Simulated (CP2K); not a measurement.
# C2H5BO (SMILES CC1BO1): IPEA1-xTB

Aim: the energy change on altering one bond length of C2H5BO at IPEA1-xTB, from 2 runs. 

The calculation is run with CP2K 2026.2.

2 further runs of the same task are left out: 1 that didn't finish, 1 set aside as unsound or not needed.

## (1) Starting point

The species is C2H5BO (9 atoms), meant as a singlet with charge 0. As SMILES, `CC1BO1`. Geometry: relaxed at GFN2-xTB.

Bond lengths: C1–C2 1.512 Å, C2–B3 1.516 Å, C2–O4 1.465 Å, B3–O4 1.317 Å, C1–H5 1.088 Å, C1–H6 1.088 Å, C1–H7 1.089 Å, C2–H8 1.087 Å, B3–H9 1.151 Å. Some angles: C1–C2–B3 124.4°, C1–C2–O4 114.9°, B3–C2–O4 52.4°, C2–B3–O4 61.8°, C2–O4–B3 65.8°, C1–C2–H8 113.6°, B3–C2–H8 121.4°, O4–C2–H8 110.7°, C2–C1–H5 109.3°, C2–C1–H6 110.4°.

## (2) Energy and forces at IPEA1-xTB

The input, job.inp:

```
&GLOBAL
    PROJECT_NAME job
    RUN_TYPE ENERGY_FORCE
    PRINT_LEVEL MEDIUM
&END GLOBAL
&FORCE_EVAL
    METHOD QS
    &DFT
        # Quickstep
        &QS
            METHOD XTB
            EPS_DEFAULT 1.0E-10
            &XTB
                GFN_TYPE TBLITE
                &TBLITE
                    METHOD IPEA1
                &END TBLITE
                CHECK_ATOMIC_CHARGES F
            &END XTB
        &END QS
        # no periodic images
        &POISSON
            PERIODIC NONE
            POISSON_SOLVER ANALYTIC
        &END POISSON
        # SCF settings
        &SCF
            SCF_GUESS ATOMIC
            EPS_SCF 1.0E-07
            MAX_SCF 150
            ADDED_MOS 2
            &DIAGONALIZATION
                ALGORITHM STANDARD
            &END DIAGONALIZATION
            &MIXING
                METHOD DIRECT_P_MIXING
                ALPHA 0.4
            &END MIXING
        &END SCF
        &PRINT
            &MOMENTS
                PERIODIC F
                REFERENCE COM
                MAX_MOMENT 1
            &END MOMENTS
            &MO ON
                ENERGIES T
                OCCUPATION_NUMBERS T
                NDIGITS 6
                &EACH
                    QS_SCF 0
                &END EACH
                ADD_LAST NUMERIC
            &END MO
            &HIRSHFELD OFF
            &END HIRSHFELD
        &END PRINT
    &END DFT
    # atoms, cell and kinds
    &SUBSYS
        &CELL
            ABC 18.3 19 19.9
            PERIODIC NONE
        &END CELL
        &COORD
            C      0.081080     0.699260    -0.892990
            C      0.113100    -0.541340    -0.029980
            B     -0.445080    -0.619060     1.377760
            O      0.844970    -0.397480     1.231490
            H     -0.659270     0.571020    -1.679840
            H     -0.187840     1.569090    -0.298030
            H      1.050160     0.881400    -1.355590
            H      0.434920    -1.432830    -0.562460
            H     -1.232040    -0.730050     2.209650
        &END COORD
        &TOPOLOGY
            &CENTER_COORDINATES
            &END CENTER_COORDINATES
        &END TOPOLOGY
    &END SUBSYS
    # extra output
    &PRINT
        &FORCES ON
        &END FORCES
    &END PRINT
&END FORCE_EVAL
```

Started as:

```sh
$ OMP_NUM_THREADS=1 cp2k.psmp -i job.inp > job.out 2>&1
```

Log:

```text
CP2K| version string:                                       CP2K version 2026.2
[...]
 GLOBAL| Method name                                                        CP2K
[...]
 GLOBAL| Run type                                                   ENERGY_FORCE
[...]
                             - Atoms:                                          9
[...]
                             - Spherical basis functions:                     30
[...]
 Number of electrons:                                                         22
[...]
  *** SCF run converged in    17 steps ***
[...]
  Fermi energy:                                                -0.25695972741413
[...]
 TB_DIPOLE| Moment [Debye]         -0.92632794       0.09462546      -1.18307591
 TB_DIPOLE| Derivative [a.u.]       0.00000000       0.00000000       0.00000000
[...]
 ENERGY| Total FORCE_EVAL ( QS ) energy [hartree]            -13.952234731889648
 FORCES| Atomic forces [hartree/bohr]
 FORCES|   Atom     x               y               z               |f|
 FORCES|      1  5.22650190E-03  6.76613175E-04  2.37172321E-03   5.77920397E-03
 FORCES|      2 -1.56447152E-02 -5.76199839E-03 -3.61566378E-02   3.98153262E-02
 FORCES|      3 -7.26175760E-04 -7.28066935E-04  8.59144530E-03   8.65276517E-03
 FORCES|      4  1.17538438E-02  4.55251689E-03  1.94299109E-02   2.31603042E-02
 FORCES|      5 -2.70831638E-03 -1.40823889E-03 -1.59191863E-03   3.44271975E-03
 FORCES|      6 -1.15497026E-03  3.44214880E-03  4.54013512E-04   3.65902622E-03
 FORCES|      7  4.11888443E-03 -7.91205653E-05 -1.35592926E-03   4.33705121E-03
 FORCES|      8  5.42737123E-03  2.17621582E-04 -3.85976532E-03   6.66344550E-03
 FORCES|      9 -6.29242375E-03 -9.11475669E-04  1.21171581E-02   1.36839652E-02
 FORCES| Sum     3.17454396E-16  2.85036751E-16  7.11236625E-17
 FORCES| Total atomic force                                       4.32529558E-16
[...]
```

Wall time 0.46 s (1 thread of Arm Neoverse N1, shared host); peak memory 0.14 GiB.

## (3) The distorted shape, same level

The input, job.inp:

```
&GLOBAL
   PROJECT job
   RUN_TYPE ENERGY_FORCE
   PRINT_LEVEL MEDIUM
&END
&FORCE_EVAL
   METHOD Quickstep
   &DFT
      ! Quickstep
      &QS
         METHOD XTB
         EPS_DEFAULT 1.0E-10
         &XTB
            GFN_TYPE TBLITE
            &TBLITE
               METHOD IPEA1
            &END
            CHECK_ATOMIC_CHARGES F
         &END
      &END
      ! cluster boundary conditions
      &POISSON
         PERIODIC NONE
         POISSON_SOLVER ANALYTIC
      &END
      &SCF
         SCF_GUESS ATOMIC
         EPS_SCF 1.0E-07
         MAX_SCF 150
         ADDED_MOS 2
         &DIAGONALIZATION
            ALGORITHM STANDARD
         &END
         &MIXING
            METHOD DIRECT_P_MIXING
            ALPHA 0.4
         &END
      &END
      &PRINT
         &MOMENTS
            PERIODIC F
            REFERENCE COM
            MAX_MOMENT 1
         &END
         &MO ON
            ENERGIES T
            OCCUPATION_NUMBERS T
            NDIGITS 6
            &EACH
               QS_SCF 0
            &END
            ADD_LAST NUMERIC
         &END
         &HIRSHFELD OFF
         &END
      &END
   &END
   &SUBSYS
      ! vacuum box
      &CELL
         ABC 18.3 19.4 20.2
         PERIODIC NONE
      &END
      &COORD
         C      0.069874     1.133433    -1.195018
         C      0.113100    -0.541340    -0.029980
         B     -0.445080    -0.619060     1.377760
         O      0.844970    -0.397480     1.231490
         H     -0.670476     1.005193    -1.981868
         H     -0.199046     2.003263    -0.600058
         H      1.038954     1.315573    -1.657618
         H      0.434920    -1.432830    -0.562460
         H     -1.232040    -0.730050     2.209650
      &END
      &TOPOLOGY
         &CENTER_COORDINATES
         &END
      &END
   &END
   &PRINT
      &FORCES ON
      &END
   &END
&END
```

Started as:

```sh
$ OMP_NUM_THREADS=1 cp2k.psmp -i job.inp -o job.out
```

Log:

```text
CP2K| version string:                                       CP2K version 2026.2
[...]
 GLOBAL| Method name                                                        CP2K
[...]
 GLOBAL| Run type                                                   ENERGY_FORCE
[...]
                             - Atoms:                                          9
[...]
                             - Spherical basis functions:                     30
[...]
 Number of electrons:                                                         22
[...]
  *** SCF run converged in    17 steps ***
[...]
  Fermi energy:                                                -0.27387576625258
[...]
 TB_DIPOLE| Moment [Debye]         -0.89953072       0.18939410      -1.17914536
 TB_DIPOLE| Derivative [a.u.]       0.00000000       0.00000000       0.00000000
[...]
 ENERGY| Total FORCE_EVAL ( QS ) energy [hartree]            -13.855693487999639
 FORCES| Atomic forces [hartree/bohr]
 FORCES|   Atom     x               y               z               |f|
 FORCES|      1  6.16539155E-03 -7.05340090E-02  5.19104316E-02   8.77938004E-02
 FORCES|      2 -1.23881497E-02  7.78929541E-02 -7.59566650E-02   1.09499742E-01
 FORCES|      3 -2.20440404E-03  9.28717426E-03 -3.43921890E-03   1.01458972E-02
 FORCES|      4  9.95881051E-03  6.60854699E-03  2.01559284E-03   1.21207844E-02
 FORCES|      5 -1.50689921E-03 -1.33233284E-02  7.66888550E-03   1.54464762E-02
 FORCES|      6 -1.19858025E-04 -9.90383527E-03  9.28742324E-03   1.35777962E-02
 FORCES|      7  2.22130650E-03 -1.24486275E-02  8.58825081E-03   1.52859603E-02
 FORCES|      8  5.01821886E-03  1.33742684E-02 -1.03763411E-02   1.76556516E-02
 FORCES|      9 -7.14441643E-03 -9.53143612E-04  1.03016410E-02   1.25727871E-02
 FORCES| Sum    -1.30104261E-16  2.75387352E-17  1.83880688E-16
 FORCES| Total atomic force                                       2.26930844E-16
[...]
```

It took 0.44 s on 1 thread of Arm Neoverse N1, shared host; peak memory 0.14 GiB.

## (4) Results

Level: IPEA1-xTB.

| quantity | value |
| --- | --- |
| first shape: total energy | -13.95223 Eh |
| first shape: dipole moment (from atomic charges alone) | 1.51 D |
| first shape: HOMO energy | -12.42 eV |
| first shape: LUMO energy | -6.10 eV |
| first shape: HOMO–LUMO gap | 6.33 eV |
| first shape: largest force on an atom | 2.047 eV/Å |
| distorted shape: total energy | -13.85569 Eh |
| distorted shape: dipole moment (from atomic charges alone) | 1.50 D |
| distorted shape: HOMO energy | -12.45 eV |
| distorted shape: LUMO energy | -6.56 eV |
| distorted shape: HOMO–LUMO gap | 5.89 eV |
| distorted shape: largest force on an atom | 5.631 eV/Å |
| energy change with the C1–C2 bond stretched from 1.512 to 2.041 Å | 2.627 eV |

With the C1–C2 bond stretched from 1.512 to 2.041 Å the energy rises by 2.63 eV (61 kcal/mol). The first shape isn't relaxed at this level, so the change isn't measured from a minimum. The largest force (first shape) is 2.05 eV/Å: the shape isn't a stationary point for this species at this level. The dipole (first shape) comes from point charges on the atoms alone, without atomic dipoles, so it is partial. The dipole (distorted shape) comes from point charges on the atoms alone, without atomic dipoles, so it is partial.
